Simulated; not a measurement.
# InCu: one candidate of a structure search, part 2 of 3

Where does this trial cell of InCu go when cell and atoms are let free?

DFT PBE, scalar-relativistic, plane waves, PAW. Earlier steps stand in the parts before.

## Step 3: Rough relaxation on the coarse mesh

input.yaml

```yaml
crystal:
  lattice:
    - [4.18828759, 0.0, 0.0]
    - [0.0, 4.18828759, 0.0]
    - [0.0, 0.0, 6.6616375]
  atoms:
    - { symbol: In, position: [0.0, 0.0, 0.2711633] }
    - { symbol: In, position: [0.0, 0.0, 0.7288367] }
    - { symbol: In, position: [0.5, 0.5, 0.0] }
    - { symbol: Cu, position: [0.5, 0.0, 0.0] }
    - { symbol: Cu, position: [0.0, 0.5, 0.0] }
    - { symbol: Cu, position: [0.5, 0.5, 0.5] }
basis:
  ecutwfc: 420
kpoints:
  mp_grid: { grid: [4, 4, 4] }
hamiltonian:
  xc: pbe
scf:
  occupations: { method: gaussian, width: 0.1 }
  lower_state_search: "off"
output:
  forces: true
  stress: true
  eigenvalues: true
relax:
  adjacent_minimum: "off"
  f_tol: 0.04
  max_steps: 70
  cell: { stress_tol: 0.4 }
```

Launch:

```sh
$ dft run input.yaml --threads 1 --pin off --max-ram 2560MiB --backend cpu --events-out ev --progress --plain --runs-dir out
```

Output:

```text
Warning: RAYON_NUM_THREADS=1 ignored (pool sized by the plan → 1); use --threads N
Engine: dft, aarch64-unknown-linux-gnu
Pseudopotentials: kind: paw
Pseudopotential: In, paw, valence charge 13, recommended cutoff 420 eV (normal), In.paw
Pseudopotential: Cu, paw, valence charge 19, recommended cutoff 420 eV (normal), Cu.paw
Functional definition: PBE
  parameter kappa = 0.804
  parameter beta = 0.06672455060314922
  exchange = pbe_x(kappa = kappa, mu = beta*pi^2/3)
  correlation = pbe_c(beta = beta)
Crystal: 6 atoms, lattice volume = 116.857 Å³
Basis set: ecut = 420 eV, 2247 PW (Γ), exchange–correlation on 60×60×90 points (8 copies of the dense FFT grid, shifted against one another)
Bands: 58, of which v1, the nominal top of the filled ones, is band 48 counted from 1 (47 counted from 0)
Symmetry: 16 space group operations
Space group: P4/mmm (ITA 123), of the structure as read, at distance tolerance 4.9e-5 Å
k-points: 18 of 64
Non-local potential: In, projectors of the file, l = 0: 2, l = 1: 2, l = 2: 2, l = 3: 2
Non-local potential: Cu, projectors of the file, l = 0: 3, l = 1: 2, l = 2: 3, l = 3: 1
PAW form: soft (Blöchl's): semilocal exchange-correlation on the pseudo side does not see the compensation charge
PAW one-centre angular grid: In, 590 points (default); XC on 64 Gauss nodes
PAW one-centre angular grid: Cu, 590 points (default); XC on 64 Gauss nodes
Initial density: superposition of atomic densities (neutral atoms: chi_scale 0, normalization atom), corrected by the library's trained network
Initial wavefunctions: pseudopotential atomic-orbital guess
Functional: x = pbe(κ = 0.804, μ = 0.2195149727645171), c = pbe(β = 0.06672455060314922)
SCF iter   1: F=—  HF=-36662.274068 eV  |F-HF|=—  |Δ(HF+E_count)|=         —  Δρ=3.24e-3  dr2=1.70e-2  ethr=1.77e-3  ⟨swp⟩=6.3  Hψ=4095  notcnv=0  defer=6
preconditioner: auto → Kerker (q_TF=auto, 2.640 Å⁻¹)  [metal: Δε(μ)=0.069 eV  Ē_g=12.480 eV  σ=0.100 eV  W_gap=0.37  n_scr=36 (ndim 8)  ℏωp=29.1 eV  f_vac=0.001  D(μ)=2.12/eV (n_scr^D=14)]
SCF iter   2: F=—  HF=-36662.271720 eV  |F-HF|=—  |Δ(HF+E_count)|=   2.35e-3  Δρ=2.08e-3  dr2=7.92e-3  ethr=1.77e-5  ⟨swp⟩=1.4  Hψ=1249  notcnv=0  defer=12
SCF iter   3: F=—  HF=-36662.270192 eV  |F-HF|=—  |Δ(HF+E_count)|=   1.53e-3  Δρ=1.58e-3  dr2=2.57e-3  ethr=8.25e-6  ⟨swp⟩=2.0  Hψ=1340  notcnv=0  defer=12
SCF iter   4: F=—  HF=-36662.269482 eV  |F-HF|=—  |Δ(HF+E_count)|=   7.10e-4  Δρ=3.28e-4  dr2=2.48e-4  ethr=2.68e-6  ⟨swp⟩=2.0  Hψ=1338  notcnv=0  defer=12
SCF iter   5: F=—  HF=-36662.269444 eV  |F-HF|=—  |Δ(HF+E_count)|=   3.84e-5  Δρ=2.11e-4  dr2=7.20e-5  ethr=2.59e-7  ⟨swp⟩=2.2  Hψ=1392  notcnv=0  defer=12
SCF iter   6: F=—  HF=-36662.269452 eV  |F-HF|=—  |Δ(HF+E_count)|=   8.40e-6  Δρ=1.82e-4  dr2=2.65e-5  ethr=7.50e-8  ⟨swp⟩=2.0  Hψ=1329  notcnv=0  defer=12
SCF iter   7: F=—  HF=-36662.269447 eV  |F-HF|=—  |Δ(HF+E_count)|=   4.90e-6  Δρ=3.15e-5  dr2=3.14e-6  ethr=2.76e-8  ⟨swp⟩=2.1  Hψ=1667  notcnv=0  defer=12
SCF iter   8: F=—  HF=-36662.269447 eV  |F-HF|=—  |Δ(HF+E_count)|=   1.20e-7  Δρ=1.56e-5  dr2=4.79e-7  ethr=3.27e-9  ⟨swp⟩=2.0  Hψ=1162  notcnv=0  defer=12
SCF iter   9: F=-36662.269447 eV  HF=-36662.269447 eV  |F-HF|=4.02e-8  |Δ(HF+E_count)|=   3.55e-8  Δρ=5.02e-6  dr2=7.71e-8  ethr=1.04e-10  ⟨swp⟩=7.9  Hψ=4672  notcnv=0
SCF 1 converged in 9 iterations: F = -36662.269447 eV  dr2 = 7.71e-8
relax step   1: F+E_penalty+E_count = -36662.26944683 eV  Δ(F+E_penalty+E_count) = +0.000e0 eV  max|allowed force component| = 8.797e-1 eV/Å  Δτ_max = 0.0000 Å  P = +23.817 GPa  Ω = 116.857 Å³  (9 SCF iters, dr2 threshold 1.00e-7 eV, accepted)
Crystal: 6 atoms, lattice volume = 127.461 Å³
Basis set: ecut = 420 eV, 2511 PW (Γ), exchange–correlation on 60×60×90 points (8 copies of the dense FFT grid, shifted against one another)
Initial density: handed on by an earlier stage of this run
Initial wavefunctions: those handed on with the density
iter 1 solved again at ethr=2.71e-4 eV; its pass at ethr=3.10e-3 eV (dr2=2.60e-1 eV) is discarded
SCF iter   1: F=—  HF=-36664.351010 eV  |F-HF|=—  |Δ(HF+E_count)|=         —  Δρ=1.47e-2  dr2=2.59e-1  ethr=2.71e-4  ⟨swp⟩=1.8  Hψ=5841  notcnv=0
preconditioner: auto → Resta (q_TF=auto, 2.602 Å⁻¹)  ε∞=6.4  [insulator: Δε(μ)=0.150 eV  Ē_g=12.037 eV  σ=0.100 eV  W_gap=0.61  n_scr=36 (ndim 8)  ℏωp=27.9 eV  f_vac=0.005  D(μ)=2.01/eV (n_scr^D=6)  ε∞_Penn≈6.4]
SCF iter   2: F=—  HF=-36664.307676 eV  |F-HF|=—  |Δ(HF+E_count)|=   4.33e-2  Δρ=3.20e-3  dr2=2.26e-2  ethr=2.70e-4  ⟨swp⟩=2.0  Hψ=1536  notcnv=0
SCF iter   3: F=—  HF=-36664.301316 eV  |F-HF|=—  |Δ(HF+E_count)|=   6.36e-3  Δρ=2.28e-3  dr2=8.68e-3  ethr=2.35e-5  ⟨swp⟩=2.0  Hψ=1544  notcnv=0
SCF iter   4: F=—  HF=-36664.300509 eV  |F-HF|=—  |Δ(HF+E_count)|=   8.07e-4  Δρ=7.72e-4  dr2=4.88e-4  ethr=9.04e-6  ⟨swp⟩=2.0  Hψ=1318  notcnv=0
SCF iter   5: F=—  HF=-36664.300653 eV  |F-HF|=—  |Δ(HF+E_count)|=   1.45e-4  Δρ=1.25e-4  dr2=2.63e-5  ethr=5.09e-7  ⟨swp⟩=2.0  Hψ=1563  notcnv=0
SCF iter   6: F=—  HF=-36664.300656 eV  |F-HF|=—  |Δ(HF+E_count)|=   2.28e-6  Δρ=6.88e-5  dr2=4.95e-6  ethr=2.74e-8  ⟨swp⟩=2.0  Hψ=1592  notcnv=0
SCF iter   7: F=—  HF=-36664.300658 eV  |F-HF|=—  |Δ(HF+E_count)|=   2.46e-6  Δρ=6.92e-5  dr2=4.13e-6  ethr=5.16e-9  ⟨swp⟩=2.0  Hψ=1808  notcnv=0
SCF iter   8: F=-36664.300657 eV  HF=-36664.300657 eV  |F-HF|=1.51e-7  |Δ(HF+E_count)|=   8.77e-7  Δρ=1.38e-5  dr2=3.28e-7  ethr=6.25e-10  ⟨swp⟩=7.6  Hψ=5348  notcnv=0
SCF 2 converged in 8 iterations: F = -36664.300657 eV  dr2 = 3.28e-7
relax step   2: F+E_penalty+E_count = -36664.30065695 eV  Δ(F+E_penalty+E_count) = -2.031e0 eV  max|allowed force component| = 1.615e-1 eV/Å  Δτ_max = 0.0416 Å  P = +10.794 GPa  Ω = 127.461 Å³  energy of the carried Pulay correction = -5.840e-3 eV  (8 SCF iters, dr2 threshold 6.00e-7 eV, accepted)
Crystal: 6 atoms, lattice volume = 134.251 Å³
Basis set: ecut = 420 eV, 2637 PW (Γ), exchange–correlation on 60×60×90 points (8 copies of the dense FFT grid, shifted against one another)
iter 1 solved again at ethr=1.24e-4 eV; its pass at ethr=3.10e-3 eV (dr2=1.19e-1 eV) is discarded
SCF iter   1: F=—  HF=-36665.328328 eV  |F-HF|=—  |Δ(HF+E_count)|=         —  Δρ=9.72e-3  dr2=1.18e-1  ethr=1.24e-4  ⟨swp⟩=1.9  Hψ=5774  notcnv=0
preconditioner: auto → LDOS  [metal: Δε(μ)=0.077 eV  Ē_g=11.745 eV  σ=0.100 eV  W_gap=0.37  n_scr=36 (ndim 8)  ℏωp=27.2 eV  f_vac=0.018  D(μ)=1.57/eV (n_scr^D=6)  β→1.0]
SCF iter   2: F=—  HF=-36665.454995 eV  |F-HF|=—  |Δ(HF+E_count)|=   1.27e-1  Δρ=3.17e-2  dr2=8.47e-1  ethr=1.23e-4  ⟨swp⟩=3.0  Hψ=2559  notcnv=0  recentre
SCF iter   3: F=—  HF=-36665.312684 eV  |F-HF|=—  |Δ(HF+E_count)|=   1.42e-1  Δρ=6.34e-3  dr2=4.66e-2  ethr=1.23e-4  ⟨swp⟩=2.9  Hψ=2337  notcnv=0  defer=71
SCF iter   4: F=—  HF=-36665.305369 eV  |F-HF|=—  |Δ(HF+E_count)|=   7.32e-3  Δρ=2.87e-3  dr2=6.23e-3  ethr=4.86e-5  ⟨swp⟩=2.0  Hψ=1261  notcnv=0  defer=71
SCF iter   5: F=—  HF=-36665.304463 eV  |F-HF|=—  |Δ(HF+E_count)|=   9.06e-4  Δρ=7.64e-4  dr2=7.37e-4  ethr=6.49e-6  ⟨swp⟩=2.0  Hψ=1876  notcnv=0  defer=66
SCF iter   6: F=—  HF=-36665.304480 eV  |F-HF|=—  |Δ(HF+E_count)|=   1.73e-5  Δρ=2.57e-4  dr2=7.26e-5  ethr=7.68e-7  ⟨swp⟩=2.0  Hψ=1092  notcnv=0  defer=66
SCF iter   7: F=—  HF=-36665.304431 eV  |F-HF|=—  |Δ(HF+E_count)|=   4.95e-5  Δρ=6.29e-5  dr2=2.70e-6  ethr=7.56e-8  ⟨swp⟩=2.0  Hψ=1392  notcnv=0  defer=66
SCF iter   8: F=—  HF=-36665.304432 eV  |F-HF|=—  |Δ(HF+E_count)|=   1.53e-6  Δρ=4.62e-5  dr2=1.87e-6  ethr=6.25e-10  ⟨swp⟩=10.2  Hψ=5126  notcnv=0
SCF iter   9: F=-36665.304432 eV  HF=-36665.304432 eV  |F-HF|=5.52e-8  |Δ(HF+E_count)|=   2.39e-7  Δρ=5.90e-6  dr2=4.48e-8  ethr=6.25e-10  ⟨swp⟩=3.7  Hψ=4279  notcnv=0
SCF 3 converged in 9 iterations: F = -36665.304432 eV  dr2 = 4.48e-8
relax step   3: F+E_penalty+E_count = -36665.30443200 eV  Δ(F+E_penalty+E_count) = -1.004e0 eV  max|allowed force component| = 1.415e-3 eV/Å  Δτ_max = 0.0237 Å  P = +4.250 GPa  Ω = 134.251 Å³  energy of the carried Pulay correction = -9.322e-3 eV  (9 SCF iters, dr2 threshold 6.00e-7 eV, accepted)
[... from here on, the SCF cycles and remarks between the steps are left out ...]
relax step   4: F+E_penalty+E_count = -36665.62056485 eV  Δ(F+E_penalty+E_count) = -3.161e-1 eV  max|allowed force component| = 1.737e-1 eV/Å  Δτ_max = 0.0359 Å  P = +0.951 GPa  Ω = 137.356 Å³  energy of the carried Pulay correction = -1.085e-2 eV  (7 SCF iters, dr2 threshold 6.00e-7 eV, accepted)
relax step   5: F+E_penalty+E_count = -36665.66794680 eV  Δ(F+E_penalty+E_count) = -4.738e-2 eV  max|allowed force component| = 1.178e-1 eV/Å  Δτ_max = 0.0561 Å  P = -0.230 GPa  Ω = 138.508 Å³  energy of the carried Pulay correction = -1.141e-2 eV  (7 SCF iters, dr2 threshold 6.00e-7 eV, accepted)
relax step   6: F+E_penalty+E_count = -36665.73280949 eV  Δ(F+E_penalty+E_count) = -6.486e-2 eV  max|allowed force component| = 2.075e-1 eV/Å  Δτ_max = 0.0460 Å  P = -1.855 GPa  Ω = 137.383 Å³  energy of the carried Pulay correction = -1.087e-2 eV  (8 SCF iters, dr2 threshold 6.00e-7 eV, accepted)
relax step   7: F+E_penalty+E_count = -36665.75134686 eV  Δ(F+E_penalty+E_count) = -1.854e-2 eV  max|allowed force component| = 1.009e-1 eV/Å  Δτ_max = 0.0195 Å  P = -1.200 GPa  Ω = 135.431 Å³  energy of the carried Pulay correction = -9.908e-3 eV  (7 SCF iters, dr2 threshold 6.00e-7 eV, accepted)
relax step   8: F+E_penalty+E_count = -36665.75612504 eV  Δ(F+E_penalty+E_count) = -4.778e-3 eV  max|allowed force component| = 7.777e-2 eV/Å  Δτ_max = 0.0079 Å  P = +0.267 GPa  Ω = 133.383 Å³  energy of the carried Pulay correction = -8.888e-3 eV  (7 SCF iters, dr2 threshold 6.00e-7 eV, accepted)
relax step   9: F+E_penalty+E_count = -36665.76061152 eV  Δ(F+E_penalty+E_count) = -4.486e-3 eV  max|allowed force component| = 3.614e-2 eV/Å  Δτ_max = 0.0070 Å  P = -0.053 GPa  Ω = 133.584 Å³  energy of the carried Pulay correction = -8.989e-3 eV  (6 SCF iters, dr2 threshold 6.00e-7 eV, accepted)
relax step  10: F+E_penalty+E_count = -36665.92993813 eV  Δ(F+E_penalty+E_count) = -1.693e-1 eV  max|allowed force component| = 3.800e-2 eV/Å  Δτ_max = 0.0000 Å  P = +2.258 GPa  Ω = 133.584 Å³  stress off target by 3.38e0 GPa  SCF on the basis re-selected at this cell (its energy is not comparable with the rows above)  (9 SCF iters)
relax step  11: F+E_penalty+E_count = -36665.98957987 eV  Δ(F+E_penalty+E_count) = -5.964e-2 eV  max|allowed force component| = 7.948e-4 eV/Å  Δτ_max = 0.0139 Å  P = +0.979 GPa  Ω = 137.105 Å³  energy of the carried Pulay correction = -1.422e-3 eV  (8 SCF iters, dr2 threshold 6.00e-7 eV, accepted)
relax step  12: F+E_penalty+E_count = -36666.00374749 eV  Δ(F+E_penalty+E_count) = -1.417e-2 eV  max|allowed force component| = 3.356e-2 eV/Å  Δτ_max = 0.0048 Å  P = +0.187 GPa  Ω = 139.836 Å³  energy of the carried Pulay correction = -2.630e-3 eV  (7 SCF iters, dr2 threshold 6.00e-7 eV, accepted)
iter 1 solved again at ethr=6.53e-8 eV; its pass at ethr=3.10e-3 eV (dr2=6.26e-5 eV) is discarded
SCF iter   1: F=—  HF=-36666.000242 eV  |F-HF|=—  |Δ(HF+E_count)|=         —  Δρ=5.89e-4  dr2=1.64e-5  ethr=6.53e-8  ⟨swp⟩=3.0  Hψ=6669  notcnv=0
preconditioner: auto → LDOS  [metal: Δε(μ)=0.052 eV  Ē_g=11.482 eV  σ=0.100 eV  W_gap=0.28  n_scr=32 (ndim 8)  ℏωp=26.6 eV  f_vac=0.049  D(μ)=2.82/eV (n_scr^D=18)  β→1.0]
SCF iter   2: F=—  HF=-36666.005844 eV  |F-HF|=—  |Δ(HF+E_count)|=   5.60e-3  Δρ=7.68e-5  dr2=5.49e-6  ethr=1.70e-8  ⟨swp⟩=2.2  Hψ=1701  notcnv=0
SCF iter   3: F=—  HF=-36666.005851 eV  |F-HF|=—  |Δ(HF+E_count)|=   7.35e-6  Δρ=1.09e-4  dr2=9.99e-6  ethr=5.71e-9  ⟨swp⟩=2.0  Hψ=1911  notcnv=0
SCF iter   4: F=—  HF=-36666.005853 eV  |F-HF|=—  |Δ(HF+E_count)|=   1.36e-6  Δρ=4.13e-5  dr2=1.54e-6  ethr=5.71e-9  ⟨swp⟩=2.0  Hψ=1254  notcnv=0
SCF iter   5: F=—  HF=-36666.005852 eV  |F-HF|=—  |Δ(HF+E_count)|=   2.05e-7  Δρ=1.71e-5  dr2=2.73e-7  ethr=1.60e-9  ⟨swp⟩=2.9  Hψ=1979  notcnv=0
SCF iter   6: F=—  HF=-36666.005852 eV  |F-HF|=—  |Δ(HF+E_count)|=   3.50e-8  Δρ=6.04e-6  dr2=3.91e-8  ethr=2.84e-10  ⟨swp⟩=2.0  Hψ=1852  notcnv=0
SCF iter   7: F=-36666.005852 eV  HF=-36666.005852 eV  |F-HF|=1.28e-9  |Δ(HF+E_count)|=   5.37e-9  Δρ=9.99e-7  dr2=1.33e-9  ethr=4.00e-12  ⟨swp⟩=3.2  Hψ=3809  notcnv=0
SCF 13 converged in 7 iterations: F = -36666.005852 eV  dr2 = 1.33e-9
relax step  13: F+E_penalty+E_count = -36666.00585242 eV  Δ(F+E_penalty+E_count) = -2.105e-3 eV  max|allowed force component| = 3.365e-2 eV/Å  Δτ_max = 0.0000 Å  P = +0.162 GPa  Ω = 139.836 Å³  stress off target by 2.76e-1 GPa  SCF on the basis re-selected at this cell (its energy is not comparable with the rows above)  (7 SCF iters)
basis re-selected at this cell: Δ(F+E_penalty+E_count) = -2.105e-3 eV, ΔP = -0.026 GPa vs the last step (what re-selecting the basis moved, of the pressure what is left beyond the Pulay correction that the steps carried, after the strain that the cell walked since its last selection, with what the two solves' SCF thresholds leave and, on support functions, any second-order correction that the steps lacked; it is no measure of the basis error at this ecutwfc). This SCF's stress stands 2.76e-1 GPa from its target on what of the cell is left free (relax.cell.stress_tol is 4.00e-1 GPa) and its largest allowed force component is 3.36e-2 eV/Å (relax.f_tol is 4.00e-2 eV/Å): within both
SCF converged after 7 iterations
Free energy (F): -36666.005852 eV
Harris-Foulkes:  -36666.005852 eV  (|F-HF|=1.28e-9)
Internal energy: -36665.991786 eV  (E = F + TS)
E sigma→0 (E₀):  -36665.998819 eV
Entropy (-TS):   -0.014066 eV (-2.344 meV/atom)
Fermi energy:    9.189686 eV
--- Per-component energies (eV) ---
  E_band       = -1605.248144
  E_kinetic    = 1625.386026
  E_local      = -20303.893823  (includes V_loc(G=0)·N_el)
  E_nonlocal   = 2291.107953
  E_hartree    = 8858.713640
  E_xc         = -909.577845
  E_vxc        = -637.345159  (∫ρ·V_xc dr)
  E_paw        = -17469.792068  (= ΣΔE_a)
  E_vpaw       = -2297.929625  (= ΣTr[D̂ρ^β])
  E_aug_tail   = 0.000975  (compensation charges beyond the density's cutoff)
  E_ewald      = -10757.936644
  E_smearing   = -0.014066  (= −TS)
  E_closure    = 0.000000  (closes the sum)
  Σ components = -36666.005852   (vs F -36666.005852, Δ=0.00e0)
--- Forces (eV/Å), atoms counted from 1 ---
  atom   1  In     0.00000000     0.00000000    -0.03364901
  atom   2  In     0.00000000     0.00000000     0.03364901
  atom   3  In     0.00000000     0.00000000     0.00000000
  atom   4  Cu     0.00000000     0.00000000     0.00000000
  atom   5  Cu    -0.00000000     0.00000000     0.00000000
  atom   6  Cu    -0.00000000    -0.00000000     0.00000000
  max |Σ_I F_I| component: 1.18e-29 eV/Å
--- Stress (GPa, compression-positive) ---
        0.275898      -0.000000       0.000000
       -0.000000       0.275898       0.000000
        0.000000       0.000000      -0.066905
  P = ⅓ Tr σ = 0.1616 GPa (1.616 kbar)
--- Band table (eV; the first three rows and the last of 18) ---
  k-point 0: bands = ["-103.4467", "-103.4467", "-102.4433", "-60.9172", "-60.9172", "-60.8444", "-60.8444", "-60.7428", "-60.7427", "-59.9304", "-59.8095", "-59.8095", "-6.1339", "-5.6869", "-5.6869", "-5.4761", "-5.4261", "-5.3670", "-5.3469", "-5.3132", "-5.2556", "-5.1625", "-5.1576", "-5.1576", "-5.1256", "-5.1256", "-4.9034", "0.3762", "3.7125", "5.6110", "6.0566", "6.1957", "6.1957", "6.2766", "6.4264", "6.4587", "6.4587", "6.5344", "6.5604", "6.9026", "7.1273", "7.1273", "7.3454", "7.3454", "7.3751", "7.4293", "7.6033", "8.2479", "9.5451", "10.8895", "11.5781", "11.8592", "11.8592", "13.7833", "13.7833", "14.0187", "14.0187", "14.1177"]
  k-point 1: bands = ["-103.4468", "-103.4467", "-102.4433", "-60.9172", "-60.9172", "-60.8444", "-60.8444", "-60.7428", "-60.7427", "-59.9304", "-59.8095", "-59.8095", "-5.9586", "-5.6122", "-5.6122", "-5.4662", "-5.4135", "-5.3752", "-5.3486", "-5.3289", "-5.2484", "-5.2316", "-5.2316", "-5.1595", "-5.1351", "-5.1351", "-5.0848", "0.5862", "3.6462", "4.2625", "6.0583", "6.1681", "6.1681", "6.4271", "6.4352", "6.4590", "6.4590", "6.5601", "6.5604", "6.9147", "6.9831", "6.9831", "7.3727", "7.4272", "7.7408", "7.7408", "8.0623", "9.1815", "9.6082", "9.8502", "11.5214", "11.5214", "12.5364", "12.5364", "13.2250", "14.1279", "15.5395", "15.9327"]
  k-point 2: bands = ["-103.4468", "-103.4467", "-102.4433", "-60.9172", "-60.9172", "-60.8444", "-60.8444", "-60.7428", "-60.7427", "-59.9304", "-59.8095", "-59.8095", "-5.5742", "-5.4755", "-5.4536", "-5.4365", "-5.4365", "-5.4148", "-5.4148", "-5.3933", "-5.3868", "-5.3519", "-5.3497", "-5.2411", "-5.1568", "-5.1361", "-5.1361", "0.8894", "2.9824", "4.1214", "6.0600", "6.1442", "6.1442", "6.4275", "6.4571", "6.4635", "6.4635", "6.5604", "6.5865", "6.7181", "6.9121", "6.9121", "7.3701", "7.4250", "8.1465", "8.1465", "8.2645", "8.4220", "9.6837", "10.7491", "10.7491", "12.6527", "12.6720", "12.6720", "12.7392", "13.8156", "15.5663", "15.9804"]
  k-point 17: bands = ["-103.4467", "-103.4467", "-102.4433", "-60.9178", "-60.9171", "-60.8447", "-60.8440", "-60.7427", "-60.7427", "-59.9304", "-59.8095", "-59.8095", "-5.5717", "-5.4706", "-5.4366", "-5.4366", "-5.4278", "-5.4278", "-5.3809", "-5.3754", "-5.3638", "-5.3584", "-5.3238", "-5.2004", "-5.1962", "-5.1317", "-5.1317", "3.1678", "3.6598", "3.6884", "4.6795", "4.6795", "5.5540", "5.9954", "5.9954", "6.4581", "6.5003", "6.5003", "6.5271", "6.7084", "6.7084", "6.7156", "7.0394", "7.4786", "7.5455", "7.5455", "7.5512", "7.9799", "8.0667", "8.0667", "14.9689", "15.0984", "15.9262", "15.9262", "16.2744", "16.6460", "16.6460", "16.6636"]
--- Relaxed structure (11 steps of the walk, 11 accepted, 2 SCFs on fresh bases) ---
  F+E_penalty+E_count = -36666.00585242 eV   max|allowed force component| = 3.365e-2 eV/Å   (the final SCF, on the basis selected at the relaxed cell)
  cell:  # Å, volume = 139.8360 Å³
    - [5.028471576599532, -8.24952588329655e-34, 0.0]
    - [-1.1549336236615169e-33, 5.028471576599532, 0.0]
    - [0.0, 0.0, 5.530276678659013]
  atoms:
    - { symbol: In, position: [-9.464381193720474e-34, 3.2122733665028374e-35, 0.2533947592789925] }
    - { symbol: In, position: [-8.330954635884527e-34, -3.75713240909698e-35, 0.7466052407210074] }
    - { symbol: In, position: [0.5, 0.5, -1.7360330959435595e-19] }
    - { symbol: Cu, position: [0.5, -1.065468864061845e-34, -1.7360330959435595e-19] }
    - { symbol: Cu, position: [9.34762568459316e-34, 0.5, -1.7360330959435595e-19] }
    - { symbol: Cu, position: [0.5, 0.5, 0.49999999999999994] }
```

It took 2.1 min on 1 thread of Arm Neoverse V2, shared host; peak memory 0.46 GiB.

The steps of the relaxation:

| step | energy from step 1 (eV/cell) | largest force component (eV/Å) | pressure (GPa) | volume (Å³) |
| --- | --- | --- | --- | --- |
| 1 | 0.0000 | 0.8797 | 23.82 | 116.86 |
| 2 | -2.0312 | 0.1615 | 10.79 | 127.46 |
| 3 | -3.0350 | 0.0014 | 4.25 | 134.25 |
| 4 | -3.3511 | 0.1737 | 0.95 | 137.36 |
| 5 | -3.3985 | 0.1178 | -0.23 | 138.51 |
| 6 | -3.4634 | 0.2075 | -1.85 | 137.38 |
| 7 | -3.4819 | 0.1009 | -1.20 | 135.43 |
| 8 | -3.4867 | 0.0778 | 0.27 | 133.38 |
| 9 | -3.4912 | 0.0361 | -0.05 | 133.58 |
| 10 | -3.6605 | 0.0380 | 2.26 | 133.58 |
| 11 | -3.7201 | 0.0008 | 0.98 | 137.10 |
| 12 | -3.7343 | 0.0336 | 0.19 | 139.84 |
| 13 | -3.7364 | 0.0336 | 0.16 | 139.84 |

Step 1 is the start. Steps 10, 13 each repeat the geometry before them on a plane-wave basis chosen anew, so the energy can jump there without any move.

|  | before | after | change |
| --- | --- | --- | --- |
| a (Å) | 4.188 | 5.028 | +20.1 % |
| b (Å) | 4.188 | 5.028 | +20.1 % |
| c (Å) | 6.662 | 5.530 | -17.0 % |
| volume (Å³/atom) | 19.48 | 23.31 | +19.7 % |
| shortest distance (Å) | 2.094 | 2.514 | +20.1 % |
| space group (0.01 Å) | P4/mmm | P4/mmm | same |

Forces and stress were held to the start's 16 operations: a distortion of lower symmetry was not tested.

(Continued in part 3 of 3.)
